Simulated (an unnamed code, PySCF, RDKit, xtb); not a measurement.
# Ga2H2Cl2F2: ranking a sample of isomers

Which of a sample of isomers of Ga2H2Cl2F2 is the most stable in the gas at 298.15 K, and what are its properties? The sample is small against all isomers, and the most stable one of this formula need not be in it. One structure proposed beforehand is put among the starts (marked given), to see whether the search confirms or beats it.

Plan: many cheap relaxations first (GFN2-xTB), then density-functional screening, relaxation at PBE0-D4/def2-SVP, vibrations (at GFN2-xTB) and a final energy. The numbers are computed, not measured.

4 further runs of the same task are left out: 4 set aside as unsound or not needed.

### 1 Possible bonding patterns

Isomers were drawn by moving bonds and hydrogen atoms under normal valences; this is a sample, not all of them. O–O, O–halogen and N–halogen bonds and N–N–N chains are not drawn. That gives 12 candidates. 16 further drawn patterns joined in a later round (c572, c908, c155, c098, c486, c869, c299, c506 and others).

```tsv
label	SMILES	spin
c007	[F+]=[GaH-][F+][GaH-]([Cl])[Cl]	singlet
c124	[F+]=[Ga-]([FH+])[GaH-]([Cl])[Cl]	singlet
c278	[Cl][Ga@H-]1[F+][Ga@@H-]([Cl])[F+]1	singlet
c417	Cl[F+][Ga@@H-]1[F+][Ga@H-]1[Cl]	singlet
c456	[Cl][Ga@H-]1[F+][Ga@H-]([Cl])[F+]1	singlet
c490	[Cl][Ga@@H-]1[F+][F+][Ga@@H-]1[Cl]	singlet
c505	[F+]=[GaH-][Ga-]([FH+])([Cl])[Cl]	singlet
c597	Cl[F+][Ga@@H-]1[F+][Ga@@H-]1[Cl]	singlet
c694	[F+]=[Ga-]([Cl])[F+][GaH2-][Cl]	singlet
c741	[F+]=[Ga-]([Cl])[Ga@H-]([FH+])[Cl]	singlet
c743	[Cl][Ga@@H-]1[F+][F+][Ga@H-]1[Cl]	singlet
c936	[Cl][GaH-]1[F+][GaH-]([Cl])[F+]1	singlet
```

Candidates are built by distance geometry, with a force field where one applies, in up to four conformers (letters a to d).

### 2 First filter: tight binding

All 58 starts are relaxed the same way. One of them, c308b (drawn by moving bonds of c869a, generation 2, embedded by distance geometry), in full:

Contents of start.xyz:

```xyz
8
c308b
Cl     2.627482    -0.685185     3.031829
Cl     1.983713    -1.819296    -0.639605
F     -2.270293    -1.860592     0.772745
F     -1.844029    -0.625146     0.657290
Ga    -0.550969    -0.204330     1.663432
Ga     1.395902    -1.504056     1.644532
H     -2.086325    -2.232718     1.660817
H      0.024033     1.080526     1.178667
```

Started as:

```console
$ xtb start.xyz --gfn 2 --opt
```

Standard output, cut to the lines that bear on the results:

```text
* xtb version 6.7.1
[...]
          :  # basis functions                  50          :
[...]
          :  # electrons                        36          :
[...]
          :  Hamiltonian                  GFN2-xTB          :
[...]
          :  net charge                          0          :
          :  unpaired electrons                  0          :
[...]
   *** convergence criteria satisfied after 40 iterations ***
[...]
   *** GEOMETRY OPTIMIZATION CONVERGED AFTER 60 ITERATIONS ***
[...]
   *** convergence criteria satisfied after 3 iterations ***
[...]
         ::                     SUMMARY                     ::
         :::::::::::::::::::::::::::::::::::::::::::::::::::::
         :: total energy             -22.214211570772 Eh    ::
         :: gradient norm              0.000816119994 Eh/a0 ::
         :: HOMO-LUMO gap              3.263392926578 eV    ::
         ::.................................................::
         :: SCC energy               -22.240713328783 Eh    ::
         :: -> isotropic ES            0.054565183295 Eh    ::
         :: -> anisotropic ES          0.001120894021 Eh    ::
         :: -> anisotropic XC         -0.000535430590 Eh    ::
         :: -> dispersion             -0.006552088187 Eh    ::
         :: repulsion energy           0.026501758011 Eh    ::
         :: add. restraining           0.000000000000 Eh    ::
         :: total charge              -0.000000000000 e     ::
         :::::::::::::::::::::::::::::::::::::::::::::::::::::
[...]
        18        2.0000           -0.4094552             -11.1418 (HOMO)
        19                         -0.2895277              -7.8784 (LUMO)
[...]
          | TOTAL ENERGY              -22.214211570772 Eh   |
          | GRADIENT NORM               0.000816119994 Eh/α |
          | HOMO-LUMO GAP               3.263392926578 eV   |
           -------------------------------------------------
[...]
```

### 3 Distinct minima at GFN2-xTB

58 of the 58 relaxations converged; the search merged 29 into others by its test of bonds and energy. 29 distinct structures remain, the lowest 22 here:

```tsv
label	start	SMILES after	spin	energy (kcal/mol)	note
c098b	drawn	[F][GaH]1[Cl][GaH]([F])[Cl]1 ‡	singlet	0.0	bonds changed
c597a	drawn	[F][GaH]1[F][GaH]([Cl])[Cl]1 ‡	singlet	3.0	bonds changed
c007d	drawn	[F][GaH]1[F][GaH]([Cl])[Cl]1 ‡	singlet	3.1	bonds changed
c694d	drawn	[Cl][GaH]1[F][GaH]([Cl])[F]1 ‡	singlet	3.8	bonds changed
c936a	given	[Cl][GaH]1[F][GaH]([Cl])[F]1 ‡	singlet	3.9	
c908a	drawn	[F][Ga][Ga]([F])([Cl])[Cl].[H][H] ‡	singlet	6.2	fell apart
c828a	drawn	[F][Ga][Ga]([F])([Cl])[Cl].[H][H] ‡	singlet	6.8	fell apart
c869a	drawn	[Cl][Ga]1([Cl])[F][GaH2][F]1 ‡	singlet	13.4	
c486b	drawn	[ClH].[ClH].[F][Ga].[F][Ga] ‡	singlet	13.6	loosely bound
c473b	drawn	[F][Ga]1([Cl])[F][GaH2][Cl]1 ‡	singlet	16.0	bonds changed
c741a	drawn	[F][Ga]([ClH])[GaH]([F])[Cl] ‡	singlet	17.2	bonds changed
c486a	drawn	[ClH].[ClH].[F][Ga][F].[Ga] ‡	singlet	17.7	fell apart
c433a	drawn	[F][Ga]1([F])[Cl][GaH2][Cl]1 ‡	singlet	18.0	bonds changed
c572a	drawn	[F][Ga]([ClH])[GaH]([F])[Cl] ‡	singlet	18.8	bonds changed
c761a	drawn	[F][GaH]([F])[Cl][GaH][Cl] ‡	singlet	18.9	bonds changed
c098a	drawn	[F][GaH]1[Cl][GaH]1([F])[Cl] ‡	singlet	19.1	bonds changed
c506a	drawn	[F][GaH]1[H][Ga]([Cl])([Cl])[F]1 ‡	singlet	19.8	H-bridged
c694b	drawn	[F][GaH]1([Cl])[F][GaH]1[Cl] ‡	singlet	20.2	bonds changed
c711a	drawn	[FH].[F][Ga][GaH]([Cl])[Cl] ‡	singlet	23.8	fell apart
c124d	drawn	[FH].[F][Ga][GaH]([Cl])[Cl] ‡	singlet	24.5	fell apart
c155a	drawn	[ClH].[FH].[F][Ga][Cl][Ga] ‡	singlet	25.3	fell apart
c124a	drawn	[FH].[F][Ga][GaH]([Cl])[Cl] ‡	singlet	25.6	fell apart
```

‡ marks the bonded skeleton alone, with all bonds drawn single: no Lewis structure was assigned that passes a check against the bond lengths.

### 4 Screening with a density functional

A choice of the minima (the low ones first, few conformers of a pattern, up to a cap) and the lowest that fell apart get a single point at r2SCAN-D4/def2-SVP on the tight-binding geometry, and one at HF/STO-3G for comparison. Some singlets are also tried as triplets at the same geometry (label ending in t). Within 30 kcal/mol but not screened, among others: c572a, c761a, c098a, c506a, c694b, c908b, c505b. The first, c936a:

Contents of input.yaml:

```yaml
crystal:
  periodic: [false, false, false]
  atoms:
    - {symbol: Cl, position_ang: [0.380140, 2.479470, 1.811980]}
    - {symbol: Cl, position_ang: [-2.990890, -0.715980, -0.333390]}
    - {symbol: F, position_ang: [0.008440, 0.686570, -1.037240]}
    - {symbol: F, position_ang: [0.143050, -0.790120, 0.952390]}
    - {symbol: Ga, position_ang: [1.115790, 0.960280, 0.637840]}
    - {symbol: Ga, position_ang: [-0.995310, -1.041400, -0.706010]}
    - {symbol: H, position_ang: [2.440580, 0.416130, 0.146120]}
    - {symbol: H, position_ang: [-0.101790, -1.994950, -1.471690]}
basis:
  gaussian: {orbitals: def2-SVP}
magnetization: {spin_polarized: false}
hamiltonian: {xc: r2scan, dispersion: d4}
scf: {lower_state_search: "off"}
output: {orbitals: {seedname: orbitals}}
```

Started as:

```console
$ dft run input.yaml --threads 2 --pin off --max-ram 6090MiB --events-out events.jsonl --progress --plain --runs-dir runs
```

Standard output, cut to the lines that bear on the results:

```text
Warning: RAYON_NUM_THREADS=2 ignored (pool sized by the plan → 2); use --threads N
Functional definition: r2SCAN
  name "r2SCAN"
[...]
1512 factors; their error is unknown
[...]
mean field -135244.41338940 eV, -4970.1405201046 hartree, gradient 1.9e-6 eV, S^2 0.000000; 0 other end points of the search recorded, 0 dependent functions left out
reference -135244.41340338 eV, -4970.1405206182 hartree; 58, 58 occupied and 80, 80 virtual orbitals, 1512 factors
Total energy: -135244.47610718 eV, -4970.1428249404 hartree
Checks for a lower state left out: stability, starts, cluster_reference, orbital_swaps, neighbouring_geometries, increment
```

Run time: 3.9 s. Hardware: 2 threads of Arm Neoverse V2, shared host; peak memory 0.2 GiB.

Relative energies in kcal/mol, each column from its lowest structure that stays in one piece:

```tsv
label	SMILES	spin	GFN2-xTB	HF/STO-3G	r2SCAN-D4/def2-SVP
c694d	[Cl][GaH]1[F][GaH]([Cl])[F]1 ‡	singlet	3.8	0.0	0.0
c936a	[Cl][GaH]1[F][GaH]([Cl])[F]1 ‡	singlet	3.9	2.4	1.0
c869a	[Cl][Ga]1([Cl])[F][GaH2][F]1 ‡	singlet	13.4	4.8	2.8
c007d	[F][GaH]1[F][GaH]([Cl])[Cl]1 ‡	singlet	3.1	27.9	6.4
c597a	[F][GaH]1[F][GaH]([Cl])[Cl]1 ‡	singlet	3.0	29.5	7.6
c473b	[F][Ga]1([Cl])[F][GaH2][Cl]1 ‡	singlet	16.0	30.1	10.5
c098b	[F][GaH]1[Cl][GaH]([F])[Cl]1 ‡	singlet	0.0	50.1	13.0
c433a	[F][Ga]1([F])[Cl][GaH2][Cl]1 ‡	singlet	18.0	54.4	15.5
c908a	[F][Ga][Ga]([F])([Cl])[Cl].[H][H] ‡	singlet	6.2	120.8	39.6
c741a	[F][Ga]([ClH])[GaH]([F])[Cl] ‡	singlet	17.2	154.1	55.0
c486b	[ClH].[ClH].[F][Ga].[F][Ga] ‡	singlet	13.6	266.0	61.8
c869at	[Cl][Ga]1([Cl])[F][GaH2][F]1 ‡	triplet	–	–	141.0
c694dt	[Cl][GaH]1[F][GaH]([Cl])[F]1 ‡	triplet	–	–	155.2
```

‡ marks the bonded skeleton alone, with all bonds drawn single: no Lewis structure was assigned that passes a check against the bond lengths.

Measured from c694d, GFN2-xTB misplaces c486b by 52 kcal/mol against r2SCAN-D4/def2-SVP, so minima dropped on its energies alone could hide the lowest isomer.

### 5 Starts that the search flagged

The search flagged some starts as rearranged, broken or without a Lewis structure after GFN2-xTB; these are relaxed at r2SCAN-D4/def2-SVP instead (label ending in r). The first, c124ar:

Contents of input.yaml:

```yaml
crystal:
  periodic: [false, false, false]
  atoms:
    - {symbol: Cl, position_ang: [-2.224928, 0.548456, 3.428241]}
    - {symbol: Cl, position_ang: [0.551221, 0.124958, 1.017368]}
    - {symbol: F, position_ang: [-1.707088, -3.179195, 4.030966]}
    - {symbol: F, position_ang: [-0.905773, -4.287670, 1.361536]}
    - {symbol: Ga, position_ang: [-0.955026, -2.717754, 2.547683]}
    - {symbol: Ga, position_ang: [-1.489721, -0.469402, 1.620346]}
    - {symbol: H, position_ang: [-1.033327, -3.600728, 0.617056]}
    - {symbol: H, position_ang: [-2.600195, -0.321181, 0.483725]}
basis:
  gaussian:
    orbitals: def2-SVP
hamiltonian:
  xc: {name: r2SCAN}
  dispersion: d4
scf:
  lower_state_search: off
relax:
  f_tol: 0.01
output:
  orbitals: {seedname: orbitals}
```

Started as:

```console
$ dft run input.yaml --threads 2 --pin off --max-ram 6090MiB --events-out events.jsonl --progress --plain --runs-dir runs
```

Standard output, cut to the lines that bear on the results:

```text
Warning: RAYON_NUM_THREADS=2 ignored (pool sized by the plan → 2); use --threads N
[...]
[... 2 set-up lines as earlier in the session ...]
[...]
1512 factors; their error is unknown
[...]
mean field -135241.47301734 eV, -4970.0324634245 hartree, gradient 9.8e-6 eV, S^2 0.000000; 0 other end points of the search recorded, 0 dependent functions left out
[...]
reference -135241.47303101 eV, -4970.0324639266 hartree; 58, 58 occupied and 80, 80 virtual orbitals, 1512 factors
[...]
Atom 4 at    -1.917388    -2.752364     2.682150 Å, force     0.009086    -0.000978    -0.001405 eV/Å
Atom 5 at    -1.976734    -0.557883     1.461692 Å, force     0.000504     0.003231    -0.001313 eV/Å
Atom 6 at     0.109832    -2.574624     1.254417 Å, force    -0.003005    -0.000003     0.000180 eV/Å
Atom 7 at    -3.237131    -0.074191     0.709879 Å, force     0.007190     0.000047     0.004150 eV/Å
Dipole moment:    -0.274164    -0.225324    -0.233752 e Å
Checks for a lower state left out: stability, starts, cluster_reference, orbital_swaps, neighbouring_geometries, increment
```

It took 2.5 min on 2 threads of Arm Neoverse V2, shared host; peak memory 0.21 GiB.

Energies at r2SCAN-D4/def2-SVP after that relaxation, from the lowest structure of the screen (which was not relaxed at this level):

```tsv
label	SMILES	spin	energy (kcal/mol)
c124ar	[F][Ga]([FH])[GaH]([Cl])[Cl] ‡	singlet	30.4
```

‡ marks the bonded skeleton alone, with all bonds drawn single: no Lewis structure was assigned that passes a check against the bond lengths.

### 6 Relaxing the best candidates

4 candidates are relaxed at PBE0-D4/def2-SVP (chosen among the lowest in one piece). The first, c936a:

Contents of input.yaml:

```yaml
basis:
  gaussian: {orbitals: def2-SVP}
crystal:
  periodic: [false, false, false]
  atoms:
    - {symbol: Cl, position_ang: [0.380140, 2.479470, 1.811980]}
    - {symbol: Cl, position_ang: [-2.990890, -0.715980, -0.333390]}
    - {symbol: F, position_ang: [0.008440, 0.686570, -1.037240]}
    - {symbol: F, position_ang: [0.143050, -0.790120, 0.952390]}
    - {symbol: Ga, position_ang: [1.115790, 0.960280, 0.637840]}
    - {symbol: Ga, position_ang: [-0.995310, -1.041400, -0.706010]}
    - {symbol: H, position_ang: [2.440580, 0.416130, 0.146120]}
    - {symbol: H, position_ang: [-0.101790, -1.994950, -1.471690]}
hamiltonian: {xc: {name: PBE0}, dispersion: d4}
scf: {lower_state_search: "off"}
relax: {f_tol: 0.006}
```

Started as:

```console
$ dft run input.yaml --threads 2 --pin off --max-ram 6090MiB --events-out events.jsonl --progress --plain --runs-dir runs
```

Standard output, cut to the lines that bear on the results:

```text
Warning: RAYON_NUM_THREADS=2 ignored (pool sized by the plan → 2); use --threads N
[...]
Functional definition: PBE0
  name "PBE0"
[...]
1397 factors; integrals over basis functions are off by at most 2.7e-4 eV
[...]
mean field -135221.23855626 eV, -4969.2888606950 hartree, gradient 8.9e-6 eV, S^2 0.000000; 0 other end points of the search recorded, 0 dependent functions left out
[...]
Atom 4 at     1.099584     0.856397     0.561761 Å, force    -0.003819     0.000661     0.000705 eV/Å
Atom 5 at    -0.870433    -1.010998    -0.691595 Å, force    -0.001383     0.002916     0.002217 eV/Å
Atom 6 at     2.610788     0.669495     0.322774 Å, force     0.005451     0.000439    -0.000033 eV/Å
Atom 7 at    -0.385567    -2.170778    -1.583560 Å, force     0.000369    -0.004364    -0.003251 eV/Å
Dipole moment:     0.443441    -0.299182    -0.251252 e Å
Checks for a lower state left out: stability, starts, cluster_reference, orbital_swaps, neighbouring_geometries, increment
```

Wall time 38 s (2 threads of Arm Neoverse V2, shared host); peak memory 0.37 GiB.

Energy change by step (eV): 0.0000, -0.3990, -0.4799, -0.4914, -0.4944, -0.4989, -0.5046, -0.5056, -0.5058.

After the run. Bond lengths: Cl1–Ga5 2.130 Å, F3–Ga5 1.932 Å, F4–Ga5 1.932 Å, Cl2–Ga6 2.130 Å, F3–Ga6 1.932 Å, F4–Ga6 1.932 Å, Ga5–H7 1.541 Å, Ga6–H8 1.541 Å. Some angles: Cl1–Ga5–F3 107.2°, Cl1–Ga5–F4 107.2°, F3–Ga5–F4 78.5°, Ga5–F3–Ga6 101.4°, Ga5–F4–Ga6 101.4°, Cl2–Ga6–F3 107.2°, Cl2–Ga6–F4 107.2°, F3–Ga6–F4 78.5°, Cl1–Ga5–H7 129.5°, F3–Ga5–H7 111.4°.

### 7 After refinement

```tsv
label	spin	r2SCAN-D4/def2-SVP (kcal/mol)	PBE0-D4/def2-SVP, relaxed (kcal/mol)	time
c694d	singlet	0.0	0.0	20 s
c936a	singlet	1.0	0.5	38 s
c869a	singlet	2.8	3.6	25 s
c007d	singlet	6.4	7.7	40 s
```

c694d: Bond lengths: Cl1–Ga5 2.135 Å, F3–Ga5 1.931 Å, F4–Ga5 1.931 Å, Cl2–Ga6 2.135 Å, F3–Ga6 1.931 Å, F4–Ga6 1.931 Å, Ga6–H7 1.540 Å, Ga5–H8 1.540 Å. Some angles: Cl1–Ga5–F3 105.8°, Cl1–Ga5–F4 105.8°, F3–Ga5–F4 78.7°, Ga5–F3–Ga6 101.3°, Ga5–F4–Ga6 101.3°, Cl2–Ga6–F3 105.7°, Cl2–Ga6–F4 105.7°, F3–Ga6–F4 78.7°, Cl1–Ga5–H8 129.6°, F3–Ga5–H8 112.6°.

c936a: Bond lengths: Cl1–Ga5 2.130 Å, F3–Ga5 1.932 Å, F4–Ga5 1.932 Å, Cl2–Ga6 2.130 Å, F3–Ga6 1.932 Å, F4–Ga6 1.932 Å, Ga5–H7 1.541 Å, Ga6–H8 1.541 Å. Some angles: Cl1–Ga5–F3 107.2°, Cl1–Ga5–F4 107.2°, F3–Ga5–F4 78.5°, Ga5–F3–Ga6 101.4°, Ga5–F4–Ga6 101.4°, Cl2–Ga6–F3 107.2°, Cl2–Ga6–F4 107.2°, F3–Ga6–F4 78.5°, Cl1–Ga5–H7 129.5°, F3–Ga5–H7 111.4°.

c869a: Bond lengths: Cl1–Ga5 2.122 Å, Cl2–Ga5 2.122 Å, F3–Ga5 1.896 Å, F4–Ga5 1.896 Å, F3–Ga6 1.971 Å, F4–Ga6 1.971 Å, Ga6–H7 1.549 Å, Ga6–H8 1.549 Å. Some angles: Cl1–Ga5–Cl2 125.2°, Cl1–Ga5–F3 110.6°, Cl1–Ga5–F4 110.6°, Cl2–Ga5–F3 110.5°, Cl2–Ga5–F4 110.5°, F3–Ga5–F4 80.7°, Ga5–F3–Ga6 101.1°, Ga5–F4–Ga6 101.1°, F3–Ga6–F4 77.0°, F3–Ga6–H7 106.3°.

c007d: Bond lengths: Cl1–Ga5 2.351 Å, F3–Ga5 1.744 Å, F4–Ga5 1.920 Å, Cl1–Ga6 2.365 Å, Cl2–Ga6 2.137 Å, F4–Ga6 1.928 Å, Ga5–H7 1.539 Å, Ga6–H8 1.542 Å. Some angles: Cl1–Ga5–F3 104.7°, Cl1–Ga5–F4 84.2°, F3–Ga5–F4 102.9°, Ga5–Cl1–Ga6 83.2°, Ga5–F4–Ga6 109.0°, Cl1–Ga6–Cl2 106.5°, Cl1–Ga6–F4 83.6°, Cl2–Ga6–F4 105.0°, Cl1–Ga5–H7 114.9°, F3–Ga5–H7 127.5°.

### 8 Are they minima? Harmonic frequencies

The lowest few go on as finalists. In this search the thermal terms come from GFN2-xTB at its own nearest minimum. The first, c936a:

Contents of start.xyz:

```xyz
8
c936a
Cl     0.081368     2.326709     1.719369
Cl    -2.854215    -0.455958    -0.148301
F      0.094061     0.619570    -1.070948
F      0.224425    -0.834438     0.890499
Ga     1.099584     0.856397     0.561761
Ga    -0.870433    -1.010998    -0.691595
H      2.610788     0.669495     0.322774
H     -0.385567    -2.170778    -1.583560
```

Started as:

```console
$ xtb start.xyz --gfn 2 --ohess tight
```

Standard output, cut to the lines that bear on the results:

```text
[...]
         ::                     SUMMARY                     ::
         :::::::::::::::::::::::::::::::::::::::::::::::::::::
         :: total energy             -22.281745721084 Eh    ::
         :: gradient norm              0.000068832206 Eh/a0 ::
         :: HOMO-LUMO gap              5.964427196561 eV    ::
         ::.................................................::
         :: SCC energy               -22.304758471665 Eh    ::
         :: -> isotropic ES            0.066368004836 Eh    ::
         :: -> anisotropic ES         -0.006190406252 Eh    ::
         :: -> anisotropic XC          0.000241282387 Eh    ::
         :: -> dispersion             -0.006634897292 Eh    ::
         :: repulsion energy           0.023012750581 Eh    ::
         :: add. restraining           0.000000000000 Eh    ::
         :: total charge               0.000000000000 e     ::
         :::::::::::::::::::::::::::::::::::::::::::::::::::::
[...]
          | TOTAL ENERGY              -22.281745721091 Eh   |
          | TOTAL ENTHALPY            -22.251756277769 Eh   |
          | TOTAL FREE ENERGY         -22.301593530948 Eh   |
          | GRADIENT NORM               0.000068664653 Eh/α |
[...]
```

### 9 Zero-point energy and free-energy terms

As xtb prints them, at 298.15 K, with its own treatment of low modes:

```tsv
label	SMILES	spin	lowest mode (cm⁻¹)	zero-point (kcal/mol)	G − E (kcal/mol)
c694d	[Cl][GaH]1[F][GaH]([Cl])[F]1 ‡	singlet	39	11.4	-12.4
c936a	[Cl][GaH]1[F][GaH]([Cl])[F]1 ‡	singlet	35	11.4	-12.5
c869a	[Cl][Ga]1([Cl])[F][GaH2][F]1 ‡	singlet	44	11.0	-13.0
c007d	[F][GaH]1[F][GaH]([Cl])[Cl]1 ‡	singlet	42	11.4	-12.8
```

‡ marks the bonded skeleton alone, with all bonds drawn single: no Lewis structure was assigned that passes a check against the bond lengths.

### 10 Last filter: a higher level

Each finalist gets a single point at CCSD(T)/def2-SVP + MP2/def2-TZVPP - MP2/def2-SVP.

c694d, CCSD(T)/def2-SVP:

Contents of input.yaml:

```yaml
crystal:
  periodic: [false, false, false]
  atoms:
    - symbol: Cl
      position_ang: [2.088323, 0.375360, 2.623493]
    - symbol: Cl
      position_ang: [0.134473, -1.775057, -2.634589]
    - symbol: F
      position_ang: [1.247369, 0.407641, -0.509713]
    - symbol: F
      position_ang: [0.961858, -1.804286, 0.501023]
    - symbol: Ga
      position_ang: [2.401225, -0.535545, 0.718278]
    - symbol: Ga
      position_ang: [-0.189112, -0.863494, -0.731384]
    - symbol: H
      position_ang: [-1.502081, -0.395159, -0.077243]
    - symbol: H
      position_ang: [3.710478, -1.006067, 0.058215]
basis:
  gaussian: {orbitals: def2-SVP}
correlation: {method: ccsd_t, frozen_orbitals: {Cl: 5, F: 1, Ga: 9, H: 0}}
```

Started as:

```console
$ dft run input.yaml --threads 2 --pin off --max-ram 6090MiB --events-out events.jsonl --progress --plain --runs-dir runs
```

Standard output, cut to the lines that bear on the results:

```text
Warning: RAYON_NUM_THREADS=2 ignored (pool sized by the plan → 2); use --threads N
Functional definition: HF
  name "HF"
[...]
1314 factors; integrals over basis functions are off by at most 9.0e-4 eV
[...]
mean field -135100.72955901 eV, -4964.8602367302 hartree, gradient 1.9e-6 eV, S^2 0.000000; 0 other end points of the search recorded, 0 dependent functions left out
30 core orbitals not correlated: weight in the atoms' cores, before any rotation towards them, 1.000 or more for the frozen orbitals, at most 0.000 for the correlated occupied ones
reference -135100.72955901 eV, -4964.8602367302 hartree; 28, 28 occupied and 80, 80 virtual orbitals, 1314 factors
second order -28.85584430 eV of doubles, -0.00000000 eV of singles
cycle   1  -28.34440853 eV  change    5.1e-1 eV  update   1.3e-1
[...]
cycle   8  -29.25565782 eV  change    3.8e-5 eV  update   3.0e-5
perturbative correction -0.68187609 eV, -0.0250584843 hartree
Total energy: -135130.66709293 eV, -4965.9604208092 hartree
```

Run time: 38 s. Hardware: 2 threads of Arm Neoverse V2, shared host; peak memory 0.88 GiB.

### 11 c694d at MP2/def2-TZVPP

Changes to input.yaml since step 10:

```diff
@@ -20,3 +20,9 @@
 basis:
-  gaussian: {orbitals: def2-SVP}
-correlation: {method: ccsd_t, frozen_orbitals: {Cl: 5, F: 1, Ga: 9, H: 0}}
+  gaussian:
+    orbitals: def2-TZVPP
+total_charge: 0
+magnetization:
+  spin_polarized: false
+correlation:
+  method: mp2
+  frozen_orbitals: {Cl: 5, F: 1, Ga: 9, H: 0}
```

Started as:

```console
$ dft run input.yaml --threads 2 --pin off --max-ram 6090MiB --events-out events.jsonl --progress --plain --runs-dir runs
```

Standard output, cut to the lines that bear on the results:

```text
Warning: RAYON_NUM_THREADS=2 ignored (pool sized by the plan → 2); use --threads N
[... 2 set-up lines as earlier in the session ...]
[...]
1702 factors; integrals over basis functions are off by at most 9.7e-4 eV
[...]
mean field -135129.56107990 eV, -4965.9197755801 hartree, gradient 2.8e-6 eV, S^2 0.000000; 0 other end points of the search recorded, 0 dependent functions left out
30 core orbitals not correlated: weight in the atoms' cores, before any rotation towards them, 1.000 or more for the frozen orbitals, at most 0.000 for the correlated occupied ones
reference -135129.56107990 eV, -4965.9197755801 hartree; 28, 28 occupied and 212, 212 virtual orbitals, 1702 factors
second order -36.16837086 eV of doubles, -0.00000000 eV of singles
Total energy: -135165.72945077 eV, -4967.2489386936 hartree
```

It took 11 s on 2 threads of Arm Neoverse V2, shared host; peak memory 0.85 GiB.

[end of part 1 of 2]
